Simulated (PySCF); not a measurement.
# CoI4−: ligand-field states

Aim: compute the ligand-field states of CoI4−.

Computed with PySCF 2.14.0 and routines of our own; the level stands in each step. Atoms count from 0.

### 1 The system as given

5 atoms, charge -1, states of the metal's open shell are computed; geometry from: model geometry, bond lengths from ionic radii.

### 2 Ligand-field states: state-averaged CASSCF

The job: settings as JSON, then the geometry in Å.

```
{"job": {"kind": "lf", "basis": {"metal": "x2c-TZVPall", "ligand": "x2c-SVPall"}, "nevpt": true}, "charge": -1, "metal": "Co", "open_shell": "d6"}
Co     0.000000     0.000000     0.000000
I      2.550000     0.000000     0.000000
I     -2.550000     0.000000     0.000000
I      0.000000     2.550000     0.000000
I     -0.000000    -2.550000     0.000000
```

Level: state-averaged CASSCF of the metal d shell, SC-NEVPT2 on the averaged canonical orbitals, state-interaction spin-orbit coupling.

On the command line:

```bash
> OMP_NUM_THREADS=1 python lf_run.py task.json out
```

This one command runs all jobs of the session in turn.

Standard output:

```text
basis functions 192, electrons 240, active (6e, 5o)
stage 1: DIIS on the effective Fock matrix, level shift 0.30
cycle   1  E = -29829.9211724304  dE = -2.983e+04  max|g| = 3.873e+00
cycle   2  E = -29833.0566116151  dE = -3.135e+00  max|g| = 3.648e+00
cycle   3  E = -29835.1480903152  dE = -2.091e+00  max|g| = 3.148e+00
cycle   4  E = -29839.7055597191  dE = -4.557e+00  max|g| = 5.355e-01
cycle   5  E = -29839.6082998463  dE =  9.726e-02  max|g| = 4.292e-01
cycle   6  E = -29838.8753929032  dE =  7.329e-01  max|g| = 9.972e-01
cycle   7  E = -29839.8683201671  dE = -9.929e-01  max|g| = 1.868e-01
cycle   8  E = -29839.2170808623  dE =  6.512e-01  max|g| = 7.284e-01
cycle   9  E = -29839.5819238868  dE = -3.648e-01  max|g| = 5.002e-01
cycle  10  E = -29839.0102557286  dE =  5.717e-01  max|g| = 8.768e-01
cycle  11  E = -29839.7159273669  dE = -7.057e-01  max|g| = 3.682e-01
cycle  12  E = -29839.2488287440  dE =  4.671e-01  max|g| = 7.254e-01
cycle  13  E = -29839.8172212416  dE = -5.684e-01  max|g| = 3.066e-01
cycle  14  E = -29839.0846176628  dE =  7.326e-01  max|g| = 8.185e-01
cycle  15  E = -29839.8182103203  dE = -7.336e-01  max|g| = 4.140e-01
stage 2: quasi-Newton rotations from the point of smallest gradient
cycle  17  E = -29839.9642234446  dE = -9.590e-02  max|g| = 2.363e-01
cycle  18  E = -29840.0800462335  dE = -1.158e-01  max|g| = 1.661e-01
cycle  20  E = -29840.1456344432  dE = -6.559e-02  max|g| = 1.095e-01
cycle  21  E = -29840.1672529184  dE = -2.162e-02  max|g| = 8.280e-02
cycle  24  E = -29840.1729943460  dE = -5.741e-03  max|g| = 3.743e-02
cycle  25  E = -29840.1753709836  dE = -2.377e-03  max|g| = 1.149e-02
cycle  26  E = -29840.1758663276  dE = -4.953e-04  max|g| = 6.164e-03
cycle  27  E = -29840.1759024208  dE = -3.609e-05  max|g| = 1.483e-03
cycle  28  E = -29840.1759070752  dE = -4.654e-06  max|g| = 4.774e-04
cycle  29  E = -29840.1759075250  dE = -4.499e-07  max|g| = 1.512e-04
cycle  30  E = -29840.1759075802  dE = -5.520e-08  max|g| = 6.281e-05
cycle  31  E = -29840.1759075869  dE = -6.650e-09  max|g| = 3.218e-05
cycle  32  E = -29840.1759075879  dE = -1.088e-09  max|g| = 6.188e-06
converged average energy = -29840.1759075879

 mult deg   label        CASSCF/cm-1   NEVPT2/cm-1
   3   1   3A2g                0.0           0.0
   3   2   3Eg              -938.1        5109.8
   3   1   3B2g             -372.6       11866.3
   1   1   1B1g            12003.6       14780.6
   1   1   1B2g            12857.5       15467.9
   1   2   1Eg             11294.3       19005.9
   5   1   5A1g           -11457.4       19776.4
   1   1   1A1g            10647.5       22163.1
   5   2   5Eg            -10070.1       25334.0
   3   2   3Eg              4822.8       26410.7
   5   1   5B2g            -5133.4       27943.3
   1   1   1A1g            17964.8       29428.9
   1   1   1B2g            16878.7       31635.2
   1   2   1Eg             17571.5       32889.6
   3   1   3A1g             6472.6       34795.6
   3   2   3Eg             13011.6       37800.2
   3   2   3Eg             19106.7       42754.0
   3   1   3B1g            12024.5       43054.6
   3   1   3B2g            13374.7       43867.1
   3   1   3A1g            14763.0       43871.1
   3   2   3Eg             14262.3       44381.1
   3   2   3Eg             12534.6       45553.9
   1   1   1A1g            22534.9       45962.2
   1   1   1B2g            21542.3       46744.6
   3   1   3B2g            18655.5       47252.3
   3   1   3A2g            12974.1       47658.8
   3   1   3B1g            15778.0       48447.6
   1   1   1B1g            19150.4       48472.6
   3   1   3A2g            16458.2       49103.3
   3   1   3B2g            20926.2       49623.5
   3   2   3Eg             21221.7       51860.8
   1   2   1Eg             19805.1       52517.3
   1   2   1Eg             26588.0       52549.8
   3   1   3A1g            22528.5       52865.7
   1   2   1Eg             29319.1       53581.9
   5   1   5B1g             9584.8       54840.7
   1   1   1A2g            20141.5       54878.8
   1   1   1A1g            34710.7       56322.6
   1   1   1B2g            32787.7       56891.7
   1   1   1A2g            25859.2       57075.6
   1   1   1B1g            29012.5       57355.2
   1   2   1Eg             34142.3       58570.3
   3   1   3A2g            31054.2       66263.8
   3   1   3A2g            30876.7       72351.0
   3   2   3Eg             32241.6       73099.9
   3   1   3B1g            33126.8       73223.2
   3   2   3Eg             35519.4       73927.4
   1   1   1A2g            47141.0       74172.3
   1   1   1A1g            58572.9       75276.3
   3   2   3Eg             48180.9       75403.5
   3   1   3B1g            40060.6       77754.3
   3   1   3A1g            39162.0       78132.5
   3   1   3A2g            51071.9       78839.0
   1   1   1B1g            48768.6       79969.4
   1   1   1B2g            44778.2       80356.5
   3   1   3B1g            51921.8       80857.8
   1   1   1A1g            47626.6       81171.8
   1   2   1Eg             48251.3       81407.4
   1   1   1B1g            42978.4       83293.2
   3   1   3B2g            58044.7       84727.9

spin-orbit levels / cm-1
      0.00  x1  3A2g 0.98
     43.43  x2  3A2g 0.99
   4963.95  x1  3Eg 0.99
   5064.80  x1  3Eg 1.00
   5235.26  x2  3Eg 0.98
   5359.93  x1  3Eg 1.00
   5426.98  x1  3Eg 0.98
  11975.57  x2  3B2g 0.99
  12029.05  x1  3B2g 0.99
  14936.20  x1  1B1g 0.99
  15534.46  x1  1B2g 1.00
  19149.17  x2  1Eg 1.00
  19829.94  x1  5A1g 0.99
  19832.78  x2  5A1g 0.99
  19841.21  x1  5A1g 1.00
  19841.38  x1  5A1g 1.00
  22294.63  x1  1A1g 1.00
  25124.33  x2  5Eg 0.99
  25227.38  x1  5Eg 0.96
  25307.55  x1  5Eg 0.99
  25409.52  x2  5Eg 0.97
  25530.02  x1  5Eg 0.98
  25560.96  x1  5Eg 0.97
  25688.61  x2  5Eg 1.00
  26397.45  x1  3Eg 0.99
  26442.45  x1  3Eg 0.99
  26517.76  x2  3Eg 0.99
  26589.45  x1  3Eg 0.98
  26615.71  x1  3Eg 0.99
  28024.65  x1  5B2g 0.99
```

Run time: 1.7 min. Hardware: 1 thread of Arm Neoverse N1, shared host; peak memory 0.63 GiB.

Warnings kept with the result: strongly covalent, metal-shell active space is small for this complex.

Key values:

| quantity | value |
| --- | --- |
| spin-orbit constant ζ | 347 cm⁻¹ |

Powder susceptibility:

| T (K) | χT (cm³ K/mol) | μ(eff) |
| --- | --- | --- |
| 2 | 0.090 | 0.85 |
| 5 | 0.225 | 1.34 |
| 10 | 0.450 | 1.90 |
| 20 | 0.832 | 2.58 |
| 30 | 1.047 | 2.89 |
| 50 | 1.208 | 3.11 |
| 75 | 1.265 | 3.18 |
| 100 | 1.286 | 3.21 |
| 150 | 1.307 | 3.23 |
| 200 | 1.321 | 3.25 |
| 250 | 1.334 | 3.27 |
| 300 | 1.347 | 3.28 |

### 3 Ligand-field states: state-averaged CASSCF (roots {'5': 999, '3': 0, '1': 0})

The job: settings as JSON, then the geometry in Å.

```
{"job": {"kind": "lf", "basis": {"metal": "x2c-TZVPall", "ligand": "x2c-SVPall"}, "nevpt": true, "roots": {"5": 999, "3": 0, "1": 0}}, "charge": -1, "metal": "Co", "open_shell": "d6"}
Co     0.000000     0.000000     0.000000
I      2.550000     0.000000     0.000000
I     -2.550000     0.000000     0.000000
I      0.000000     2.550000     0.000000
I     -0.000000    -2.550000     0.000000
```

With the program's defaults for keys left out, this is: state-averaged CASSCF of the metal d shell, SC-NEVPT2 on the averaged canonical orbitals, state-interaction spin-orbit coupling.

Standard output:

```text
basis functions 192, electrons 240, active (6e, 5o)
stage 1: DIIS on the effective Fock matrix, level shift 0.30
cycle   1  E = -29829.9211724304  dE = -2.983e+04  max|g| = 3.873e+00
cycle   2  E = -29833.0566116151  dE = -3.135e+00  max|g| = 3.648e+00
cycle   3  E = -29835.1480903152  dE = -2.091e+00  max|g| = 3.148e+00
cycle   4  E = -29839.7055597191  dE = -4.557e+00  max|g| = 5.355e-01
cycle   5  E = -29839.6082998463  dE =  9.726e-02  max|g| = 4.292e-01
cycle   6  E = -29838.8753929032  dE =  7.329e-01  max|g| = 9.972e-01
cycle   7  E = -29839.8683201671  dE = -9.929e-01  max|g| = 1.868e-01
cycle   8  E = -29839.2170808623  dE =  6.512e-01  max|g| = 7.284e-01
cycle   9  E = -29839.5819238868  dE = -3.648e-01  max|g| = 5.002e-01
cycle  10  E = -29839.0102557286  dE =  5.717e-01  max|g| = 8.768e-01
cycle  11  E = -29839.7159273669  dE = -7.057e-01  max|g| = 3.682e-01
cycle  12  E = -29839.2488287440  dE =  4.671e-01  max|g| = 7.254e-01
cycle  13  E = -29839.8172212416  dE = -5.684e-01  max|g| = 3.066e-01
cycle  14  E = -29839.0846176628  dE =  7.326e-01  max|g| = 8.185e-01
cycle  15  E = -29839.8182103203  dE = -7.336e-01  max|g| = 4.140e-01
stage 2: quasi-Newton rotations from the point of smallest gradient
cycle  17  E = -29839.9642234446  dE = -9.590e-02  max|g| = 2.363e-01
cycle  18  E = -29840.0800462335  dE = -1.158e-01  max|g| = 1.661e-01
cycle  20  E = -29840.1456344432  dE = -6.559e-02  max|g| = 1.095e-01
cycle  21  E = -29840.1672529184  dE = -2.162e-02  max|g| = 8.280e-02
cycle  24  E = -29840.1729943460  dE = -5.741e-03  max|g| = 3.743e-02
cycle  25  E = -29840.1753709836  dE = -2.377e-03  max|g| = 1.149e-02
cycle  26  E = -29840.1758663276  dE = -4.953e-04  max|g| = 6.164e-03
cycle  27  E = -29840.1759024208  dE = -3.609e-05  max|g| = 1.483e-03
cycle  28  E = -29840.1759070752  dE = -4.654e-06  max|g| = 4.774e-04
cycle  29  E = -29840.1759075250  dE = -4.499e-07  max|g| = 1.512e-04
cycle  30  E = -29840.1759075802  dE = -5.520e-08  max|g| = 6.281e-05
cycle  31  E = -29840.1759075869  dE = -6.650e-09  max|g| = 3.218e-05
cycle  32  E = -29840.1759075879  dE = -1.088e-09  max|g| = 6.188e-06
converged average energy = -29840.1759075879

 mult deg   label        CASSCF/cm-1   NEVPT2/cm-1
   5   1   5A1g                0.0           0.0
   5   2   5Eg              1387.3        5557.6
   5   1   5B2g             6324.1        8167.0
   5   1   5B1g            21042.2       35064.3

spin-orbit levels / cm-1
      0.00  x1  5A1g 0.99
      7.28  x2  5A1g 0.99
     29.20  x1  5A1g 1.00
     29.26  x1  5A1g 1.00
   5315.61  x2  5Eg 0.99
   5419.32  x1  5Eg 0.97
   5487.14  x1  5Eg 1.00
   5591.58  x2  5Eg 0.99
   5708.66  x1  5Eg 0.99
   5753.42  x1  5Eg 0.98
   5881.20  x2  5Eg 1.00
   8236.72  x1  5B2g 0.99
   8237.04  x1  5B2g 0.99
   8269.37  x2  5B2g 0.98
   8279.98  x1  5B2g 0.98
  35109.46  x1  5B1g 1.00
  35109.61  x2  5B1g 1.00
  35110.06  x2  5B1g 1.00
```

It took 91 s on 1 thread of Arm Neoverse N1, shared host; peak memory 0.62 GiB.

Warnings kept with the result: strongly covalent, metal-shell active space is small for this complex.

From this job:

| quantity | value |
| --- | --- |
| spin-orbit constant ζ | 347 cm⁻¹ |

This run leaves out whole multiplicities, so its levels and magnetism hold for the complex only if the ground state is among those kept.

### 4 Ligand-field states: state-averaged CASSCF (x2c False)

The job: settings as JSON, then the geometry in Å.

```
{"job": {"kind": "lf", "basis": {"metal": "x2c-TZVPall", "ligand": "x2c-SVPall"}, "nevpt": true, "x2c": false}, "charge": -1, "metal": "Co", "open_shell": "d6"}
Co     0.000000     0.000000     0.000000
I      2.550000     0.000000     0.000000
I     -2.550000     0.000000     0.000000
I      0.000000     2.550000     0.000000
I     -0.000000    -2.550000     0.000000
```

Level: state-averaged CASSCF of the metal d shell, SC-NEVPT2 on the averaged canonical orbitals, state-interaction spin-orbit coupling.

Standard output:

```text
basis functions 192, electrons 240, active (6e, 5o)
stage 1: DIIS on the effective Fock matrix, level shift 0.30
cycle   1  E = -28265.6751878660  dE = -2.827e+04  max|g| = 3.960e+00
cycle   2  E = -28269.6610818876  dE = -3.986e+00  max|g| = 3.452e+00
cycle   3  E = -28271.0590110634  dE = -1.398e+00  max|g| = 3.099e+00
cycle   4  E = -28275.4648028249  dE = -4.406e+00  max|g| = 6.759e-01
cycle   5  E = -28275.3933857555  dE =  7.142e-02  max|g| = 5.247e-01
cycle   6  E = -28275.7857641375  dE = -3.924e-01  max|g| = 1.989e-01
cycle   7  E = -28275.8782433603  dE = -9.248e-02  max|g| = 1.192e-01
cycle   8  E = -28275.9489929375  dE = -7.075e-02  max|g| = 1.513e-01
cycle   9  E = -28275.7884201086  dE =  1.606e-01  max|g| = 3.230e-01
cycle  10  E = -28275.1984714527  dE =  5.899e-01  max|g| = 7.674e-01
cycle  11  E = -28274.3797227872  dE =  8.187e-01  max|g| = 1.169e+00
cycle  12  E = -28273.7373777547  dE =  6.423e-01  max|g| = 1.668e+00
cycle  13  E = -28273.4614772530  dE =  2.759e-01  max|g| = 1.771e+00
cycle  14  E = -28273.3119310315  dE =  1.495e-01  max|g| = 1.836e+00
cycle  15  E = -28273.3932980300  dE = -8.137e-02  max|g| = 1.775e+00
stage 2: quasi-Newton rotations from the point of smallest gradient
cycle  17  E = -28275.9253008601  dE = -4.706e-02  max|g| = 5.518e-02
cycle  18  E = -28275.9362620729  dE = -1.096e-02  max|g| = 1.266e-01
cycle  20  E = -28275.9714686084  dE = -3.521e-02  max|g| = 1.585e-01
cycle  21  E = -28276.0000383320  dE = -2.857e-02  max|g| = 2.450e-01
cycle  23  E = -28276.0702695009  dE = -7.023e-02  max|g| = 1.590e-01
cycle  24  E = -28276.1037134499  dE = -3.344e-02  max|g| = 5.628e-02
cycle  26  E = -28276.1132769907  dE = -9.564e-03  max|g| = 5.008e-02
cycle  27  E = -28276.1157833715  dE = -2.506e-03  max|g| = 7.801e-02
cycle  28  E = -28276.1181361773  dE = -2.353e-03  max|g| = 2.037e-02
cycle  29  E = -28276.1183651687  dE = -2.290e-04  max|g| = 7.274e-03
cycle  30  E = -28276.1184161634  dE = -5.099e-05  max|g| = 1.317e-03
cycle  31  E = -28276.1184192980  dE = -3.135e-06  max|g| = 4.736e-04
cycle  32  E = -28276.1184196707  dE = -3.727e-07  max|g| = 1.577e-04
cycle  33  E = -28276.1184197079  dE = -3.719e-08  max|g| = 4.016e-05
cycle  34  E = -28276.1184197120  dE = -4.060e-09  max|g| = 1.492e-05
cycle  35  E = -28276.1184197122  dE = -1.855e-10  max|g| = 2.720e-06
converged average energy = -28276.1184197122

 mult deg   label        CASSCF/cm-1   NEVPT2/cm-1
   3   1   3A2g                0.0           0.0
   3   2   3Eg             -1006.7        4457.6
   3   1   3B2g             -250.3       10821.2
   1   1   1B2g            13141.5       14510.4
   1   1   1B1g            12301.2       14565.7
   1   2   1Eg             11365.0       18140.4
   1   1   1A1g            10492.9       20827.3
   5   1   5A1g            -9109.9       21898.8
   3   2   3Eg              6025.8       24782.1
   5   2   5Eg             -7892.8       26824.9
   1   1   1A1g            18793.2       27819.0
   5   1   5B2g            -2894.9       29556.4
   1   1   1B2g            17550.0       30144.2
   1   2   1Eg             18656.3       31424.3
   3   1   3A1g             8619.8       36747.2
   3   2   3Eg             14509.4       40970.2
   3   2   3Eg             14900.1       45026.2
   3   1   3B1g            14351.6       45085.8
   3   2   3Eg             21183.1       45153.5
   3   1   3B2g            15786.5       45957.5
   3   1   3A1g            17127.2       46012.4
   3   2   3Eg             16589.7       46277.4
   1   1   1A1g            24558.2       48214.9
   3   1   3B2g            20706.8       48592.2
   3   1   3A2g            15099.5       49329.3
   1   1   1B2g            23691.9       50010.3
   3   1   3B1g            18147.3       50066.0
   3   1   3A2g            18604.8       50268.8
   1   1   1B1g            21470.8       50510.3
   3   1   3B2g            23077.4       51575.9
   1   2   1Eg             28678.8       53851.5
   3   2   3Eg             23343.1       53890.7
   1   2   1Eg             21846.2       54193.7
   3   1   3A1g            24897.8       54560.2
   1   1   1A2g            22074.7       56225.0
   1   2   1Eg             31541.3       56318.0
   1   1   1A1g            36672.6       57603.6
   1   1   1B2g            34723.6       57859.1
   1   1   1A2g            28134.4       58457.5
   5   1   5B1g            14461.0       58842.3
   1   1   1B1g            31212.2       59043.7
   1   2   1Eg             36103.5       60424.5
   3   1   3A2g            34785.7       68516.0
   1   1   1A2g            49846.1       75790.0
   3   1   3B1g            37578.2       76030.6
   3   2   3Eg             36870.1       76690.4
   3   1   3A2g            36035.3       76708.2
   1   1   1A1g            61074.4       78079.8
   3   2   3Eg             50972.8       78100.8
   3   2   3Eg             40407.3       78354.2
   1   1   1A1g            51460.3       79757.5
   3   1   3B1g            44409.1       81013.1
   3   1   3A1g            44058.5       82373.0
   1   1   1B1g            52472.5       82453.3
   3   1   3A2g            54748.1       82990.9
   1   2   1Eg             52054.4       84486.6
   3   1   3B1g            55405.0       85049.0
   1   1   1B2g            49646.2       86018.2
   1   1   1B1g            48066.5       87793.0
   3   1   3B2g            62801.1       89161.8

spin-orbit levels / cm-1
      0.00  x1  3A2g 0.98
     51.37  x2  3A2g 0.99
   4326.13  x1  3Eg 0.99
   4431.90  x1  3Eg 1.00
   4604.99  x2  3Eg 0.98
   4722.80  x1  3Eg 1.00
   4811.57  x1  3Eg 0.97
  10951.45  x2  3B2g 0.99
  11010.92  x1  3B2g 0.99
  14577.29  x1  1B2g 0.99
  14731.03  x1  1B1g 1.00
  18300.41  x2  1Eg 1.00
  20973.01  x1  1A1g 1.00
  21967.29  x1  5A1g 0.99
  21969.62  x2  5A1g 0.99
  21976.59  x1  5A1g 1.00
  21976.84  x1  5A1g 1.00
  24850.67  x1  3Eg 1.00
  24888.29  x1  3Eg 0.99
  24894.02  x2  3Eg 1.00
  24905.60  x1  3Eg 0.99
  24925.84  x1  3Eg 1.00
  26617.36  x2  5Eg 0.99
  26722.23  x1  5Eg 0.97
  26822.21  x1  5Eg 1.00
  26920.42  x2  5Eg 0.98
  27040.98  x1  5Eg 0.99
  27070.16  x1  5Eg 0.98
  27198.54  x2  5Eg 1.00
  27979.96  x1  1A1g 0.99
```

Run time: 1.7 min. Hardware: 1 thread of Arm Neoverse N1, shared host; peak memory 0.65 GiB.

Warnings kept with the result: strongly covalent, metal-shell active space is small for this complex.

In short:

| quantity | value |
| --- | --- |
| spin-orbit constant ζ | 261 cm⁻¹ |

Powder susceptibility:

| T (K) | χT (cm³ K/mol) | μ(eff) |
| --- | --- | --- |
| 2 | 0.080 | 0.80 |
| 20 | 0.766 | 2.48 |
| 100 | 1.328 | 3.26 |
| 300 | 1.400 | 3.35 |

(Continued in part 2 of 2.)
